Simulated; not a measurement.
# TlI3: a trial structure relaxed, part 3 of 3

Where does TlI3 go from the start given, A15 type (Pm-3n, No. 223)?

DFT r2SCAN, scalar-relativistic, plane waves, PAW.

### Step 4. Changing settings: dispersion d4, mixing.algorithm msr1, mixing.beta 0.05, mixing.ndim 8, lower_state_search off

input.yaml

```yaml
crystal:
  lattice:
    - [6.6463297087, 0.0, 0.0]
    - [0.0, 6.6463297087, 0.0]
    - [0.0, 0.0, 6.6463297087]
  atoms:
    - { symbol: Tl, position: [0.0, 0.0, 0.0] }
    - { symbol: Tl, position: [0.5, 0.5, 0.5] }
    - { symbol: I, position: [0.0, 0.5, 0.25] }
    - { symbol: I, position: [0.0, 0.5, 0.75] }
    - { symbol: I, position: [0.25, 0.0, 0.5] }
    - { symbol: I, position: [0.75, 0.0, 0.5] }
    - { symbol: I, position: [0.5, 0.75, 0.0] }
    - { symbol: I, position: [0.5, 0.25, 0.0] }
basis:
  ecutwfc: 500
kpoints:
  mp_grid: { grid: [6, 6, 6] }
hamiltonian:
  xc: r2scan
  dispersion: d4
scf:
  occupations: { method: gaussian, width: 0.1 }
  mixing: { algorithm: msr1, beta: 0.05, ndim: 8 }
  lower_state_search: "off"
output:
  forces: true
  eigenvalues: true
  stress: true
```

The run is started by

```console
$ dft run input.yaml --threads 1 --pin off --max-ram 2560MiB --backend cpu --events-out ev --progress --plain --runs-dir out
```

The log of the run, cut to the lines that bear on the results:

```text
Warning: RAYON_NUM_THREADS=1 ignored (pool sized by the plan → 1); use --threads N
[...]
Pseudopotentials: kind: paw
Pseudopotential: Tl, paw, valence charge 13, recommended cutoff 500 eV (meta_gga), Tl.paw
Pseudopotential: I, paw, valence charge 17, recommended cutoff 500 eV (meta_gga), I.paw
Functional definition: r2SCAN
[...]
Crystal: 8 atoms, lattice volume = 293.593 Å³
[...]
  atom   5  I     -0.00000000    -0.00000000     0.00000000
  atom   6  I      0.00000000     0.00000000     0.00000000
  atom   7  I      0.00000000    -0.00000000     0.00000000
  atom   8  I     -0.00000000     0.00000000     0.00000000
[...]
--- Stress (GPa, compression-positive) ---
       -0.405998       0.000000       0.000000
        0.000000      -0.405998       0.000000
        0.000000      -0.000000      -0.405998
  P = ⅓ Tr σ = -0.4060 GPa (-4.060 kbar)
--- Band table (eV; the first three rows and the last of 20) ---
[...]
```

Run time: 71 s. Hardware: 1 thread of Arm Neoverse V2, shared host; peak memory 1.2 GiB.

```csv
run,ending,energy change,pressure (GPa),gap (eV),force (eV/Å),cycles,time
step 3,converged,0,0.0,0.00,0.00,-,7.6 min
variant,converged,-125.8 meV/atom (offset of the dispersion model),-0.4,0.00,0.00,9,71 s
```


### Step 5. Second relaxation

input.yaml

```yaml
crystal:
  lattice:
    - [6.6463297087, 0.0, 0.0]
    - [0.0, 6.6463297087, 0.0]
    - [0.0, 0.0, 6.6463297087]
  atoms:
    - { symbol: Tl, position: [0.0, 0.0, 0.0] }
    - { symbol: Tl, position: [0.5, 0.5, 0.5] }
    - { symbol: I, position: [0.0, 0.5, 0.25] }
    - { symbol: I, position: [0.0, 0.5, 0.75] }
    - { symbol: I, position: [0.25, 0.0, 0.5] }
    - { symbol: I, position: [0.75, 0.0, 0.5] }
    - { symbol: I, position: [0.5, 0.75, 0.0] }
    - { symbol: I, position: [0.5, 0.25, 0.0] }
basis:
  ecutwfc: 500
kpoints:
  mp_grid: { grid: [6, 6, 6] }
hamiltonian:
  xc: r2scan
scf:
  occupations: { method: gaussian, width: 0.1 }
output:
  forces: true
  stress: true
  eigenvalues: true
relax:
  adjacent_minimum: "off"
  f_tol: 0.01
  max_steps: 80
  cell: { stress_tol: 0.05 }
```

The run is started by

```console
$ dft run input.yaml --threads 1 --pin off --max-ram 2560MiB --backend cpu --events-out ev --progress --plain --runs-dir out
```

The log of the run, cut to the lines that bear on the results:

```text
Warning: RAYON_NUM_THREADS=1 ignored (pool sized by the plan → 1); use --threads N
[...]
Pseudopotentials: kind: paw
Pseudopotential: Tl, paw, valence charge 13, recommended cutoff 500 eV (meta_gga), Tl.paw
Pseudopotential: I, paw, valence charge 17, recommended cutoff 500 eV (meta_gga), I.paw
Functional definition: r2SCAN
[...]
Crystal: 8 atoms, lattice volume = 293.593 Å³
[...]
  cell:  # Å, volume = 293.5930 Å³
    - [6.6463297087, 0.0, 0.0]
    - [0.0, 6.6463297087, 0.0]
    - [0.0, 0.0, 6.6463297087]
  atoms:
    - { symbol: Tl, position: [0.0, 0.0, 0.0] }
    - { symbol: Tl, position: [0.5, 0.5, 0.5] }
    - { symbol: I, position: [0.0, 0.5, 0.25] }
    - { symbol: I, position: [0.0, 0.5, 0.75] }
    - { symbol: I, position: [0.25, 0.0, 0.5] }
    - { symbol: I, position: [0.75, 0.0, 0.5] }
    - { symbol: I, position: [0.5, 0.75, 0.0] }
    - { symbol: I, position: [0.5, 0.25, 0.0] }
```

It took 2.3 min on 1 thread of Arm Neoverse V2, shared host; peak memory 1.2 GiB.

The steps of the relaxation:

```
step  E - E(step 1) (eV/cell)  largest force component (eV/Å)  pressure (GPa)  volume (Å³)
   1                   0.0000                          0.0000           -0.01       293.59
   2                   0.0000                          0.0000           -0.01       293.59
```

Step 1 is the start. Step 2 repeats the geometry before it on a plane-wave basis chosen anew for that cell, so its energy need not be comparable with the rows above.

|  | before | after | change |
| --- | --- | --- | --- |
| a (Å) | 6.646 | 6.646 | 0.0 % |
| b (Å) | 6.646 | 6.646 | 0.0 % |
| c (Å) | 6.646 | 6.646 | 0.0 % |
| volume (Å³/atom) | 36.70 | 36.70 | 0.0 % |
| shortest distance (Å) | 3.323 | 3.323 | 0.0 % |
| space group (0.01 Å) | Pm-3n | Pm-3n | same |

The run keeps the 48 symmetry operations of the start, so it could not have lowered the symmetry.

### Step 6. Results

What follows sums up all 3 parts. Changes of volume or cell count from the first structure of part 1.

Formation energies count from the elements, computed with the same settings in runs not shown here.

| quantity | value |
| --- | --- |
| cell | a = 6.646 Å, b = 6.646 Å, c = 6.646 Å, α = 90.00°, β = 90.00°, γ = 90.00° |
| space group | Pm-3n (No. 223) |
| volume | 36.70 Å³/atom |
| gap on the mesh | none (metal) |
| formation energy from the elements | -0.258 eV/atom |

What this shows: The space group stayed Pm-3n, and from the first guess the volume went from 42.46 to 36.70 Å³/atom. With -0.26 eV/atom it lies under the elements, which doesn't yet make it stable against other compounds of them. Spin-orbit coupling is left out for I, Tl.
